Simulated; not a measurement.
**GaS: harmonic frequencies at the relaxed geometry in Python**

At which frequencies does GaS vibrate? The task is harmonic frequencies at the relaxed geometry, for GaS.

All numbers are computed with the Python package of the program. Level of theory: PBE/def2-TZVP.

## Step 1: The system

Bond lengths: Ga1–S2 2.190 Å.

No structure file is read: the coordinates are typed or built in the script.

## Step 2: The code

The input, freq_gas.py:

```python
# -*- coding: utf-8 -*-
import itertools
import logging
import sys

import dft as az
from ase.data import atomic_numbers, covalent_radii
import numpy as np

logging.basicConfig(stream=sys.stdout, format="%(name)s: %(message)s")
logger = logging.getLogger("dft_job")
logger.setLevel(logging.INFO)

GEOMETRY = """
Ga    0.00000    0.00000    0.00000
S     0.00000    0.00000    2.19000
"""

molecule = az.Crystal.molecule()
for line in GEOMETRY.strip().splitlines():
    symbol, *xyz = line.split()
    molecule = molecule.atom(symbol, [float(v) for v in xyz])

setup = (
    molecule.calculation()
    .basis(gaussian="def2-TZVP")
    .functional("pbe")
    .spin("collinear", total=1)
)
symbols = [site.symbol for site in molecule.cartesian_sites]
start = np.array([site.position_ang for site in molecule.cartesian_sites], dtype=float)
data = setup.relax(force_tolerance=0.003).run(threads=1, backend="cpu").report
end = np.array(data["positions_ang"])

radius = [covalent_radii[atomic_numbers[s]] for s in symbols]
span = lambda where, i, j: np.linalg.norm(where[i] - where[j])
bonded = [(i, j) for i, j in itertools.combinations(range(len(symbols)), 2) if min(span(start, i, j), span(end, i, j)) < 1.2 * (radius[i] + radius[j])]
logger.info("pair        before    after (A)")
for i, j in bonded:
    print(f"{symbols[i]}{i}-{symbols[j]}{j}".ljust(10), f"{span(start, i, j):8.4f} {span(end, i, j):8.4f}")

minimum = az.Crystal.molecule()
for symbol, place in zip(symbols, end):
    minimum = minimum.atom(symbol, place.tolist())
vibrating = minimum.calculation()
vibrating = vibrating.basis(gaussian="def2-TZVP").functional("pbe")
vibrating = vibrating.spin("collinear", total=1)
vibrating = vibrating.phonons(temperatures=(298.15, 498.15, 100))
vib = vibrating.run(threads=1, backend="cpu").report["vibrations"]
sums = vib["harmonic_sums"]
modes = [m["omega_inv_cm"] for m in sums["modes_at_gamma"] if m["rigid_motion"] == "no"]
for number, w in enumerate(modes, start=1):
    logger.info(f"mode {number:2d} {w:9.1f} 1/cm {w / 8065.544 * 1000:8.2f} meV")
print("imaginary modes:", sum(w < 0 for w in modes), " zero-point energy:", round(sums["zero_point_energy_ev"], 4), "eV")
logger.info("T (K)   F_vib (eV)   S_vib (meV/K)   C_vib (meV/K)")
for row in zip(sums["temperatures_k"], sums["vibrational_free_energy_ev"], vib["entropy_ev_per_k"], vib["heat_capacity_ev_per_k"]):
    logger.info(f"{row[0]:6.1f} {row[1]:11.4f} {1000 * row[2]:13.4f} {1000 * row[3]:15.4f}")
```

## Step 3: What the engine is handed

The engine receives this input (first run):

```yaml
crystal:
  periodic: [false, false, false]
  atoms:
    - { symbol: Ga, position_ang: [0.0, 0.0, 0.0] }
    - { symbol: S, position_ang: [0.0, 0.0, 2.19] }
basis:
  gaussian:
    orbitals: def2-TZVP
hamiltonian:
  xc: pbe
magnetization:
  spin_polarized: true
  initial_magnetization: 1.0
relax:
  f_tol: 0.003
```

## Step 4: Running it

Launch:

```console
$ python freq_gas.py
```

The program printed:

```text
dft_job: pair        before    after (A)
Ga0-S1       2.1900   2.0872
dft_job: mode  1     454.3 1/cm    56.32 meV
imaginary modes: 0  zero-point energy: 0.0282 eV
dft_job: T (K)   F_vib (eV)   S_vib (meV/K)   C_vib (meV/K)
dft_job:  298.1      0.0251        0.0339          0.0586
dft_job:  398.1      0.0208        0.0525          0.0692
dft_job:  498.1      0.0147        0.0687          0.0748
```

Run time: 36 s. Hardware: 1 thread of Arm Neoverse V1, shared host; peak memory 0.22 GiB.

## Step 5: What changed from run to run

The engine's inputs for the other runs:

Run 2, against run 1:

```diff
@@ -4,2 +4,2 @@
-    - { symbol: Ga, position_ang: [0.0, 0.0, 0.0] }
-    - { symbol: S, position_ang: [0.0, 0.0, 2.19] }
+    - { symbol: Ga, position_ang: [-1.3629058798185826e-13, 4.145218744691081e-13, 0.05139523505884199] }
+    - { symbol: S, position_ang: [1.3629058798185826e-13, -4.145218744691081e-13, 2.1386047649411584] }
@@ -14,2 +14,5 @@
-relax:
-  f_tol: 0.003
+phonons:
+  temperatures:
+    t_min: 298.15
+    t_max: 498.15
+    t_step: 100.0
```

## Step 6: The runs side by side

One row for each of the 2 runs:

| run | kind of run | energy from run 2 (eV) | <S²> | SCF cycles in all | CPU time (s) |
| --- | --- | --- | --- | --- | --- |
| 1 | relaxation | 0.0000 | 0.75 | 95 | 16 |
| 2 | phonons | 0.0000 | 0.75 | 123 | 20 |

## Step 7: The relaxation of run 1, step by step

Relaxation path:

```csv
step,E - E(step 1) (eV),largest force component (eV/Å)
1,0.0000,1.3231
2,-0.0675,0.4516
3,-0.0738,0.1237
4,-0.0743,0.0002
```

Step 1 is the start.

Before: Bond lengths: Ga1–S2 2.190 Å.

After: Bond lengths: Ga1–S2 2.087 Å.

## Step 8: Vibrations

Frequencies (cm⁻¹; negative: imaginary): 454.

## Step 9: Summary of results

| quantity | value |
| --- | --- |
| runs compared | 2 |
| moves of the relaxation of run 1 | 3 |
| energy gained in run 1 | 0.074 eV |
| last largest force component of run 1 | 0.0002 eV/Å |
| highest frequency | 454 cm⁻¹ |
| imaginary modes | 0 |
| zero-point energy | 0.028 eV |

Run 1: The relaxation took 3 moves; the largest shift is 0.051 Å. The one frequency is real, so the geometry is a minimum. The values are harmonic; measured fundamentals also hold anharmonic shifts, mostly downward for stretches. Caveats:
- The frequencies are harmonic and unscaled, in a modest basis.
- The run takes the species as open-shell (spin multiplicity 2), which needn't be its ground state.
- The spin state was assumed, and another may lie lower.
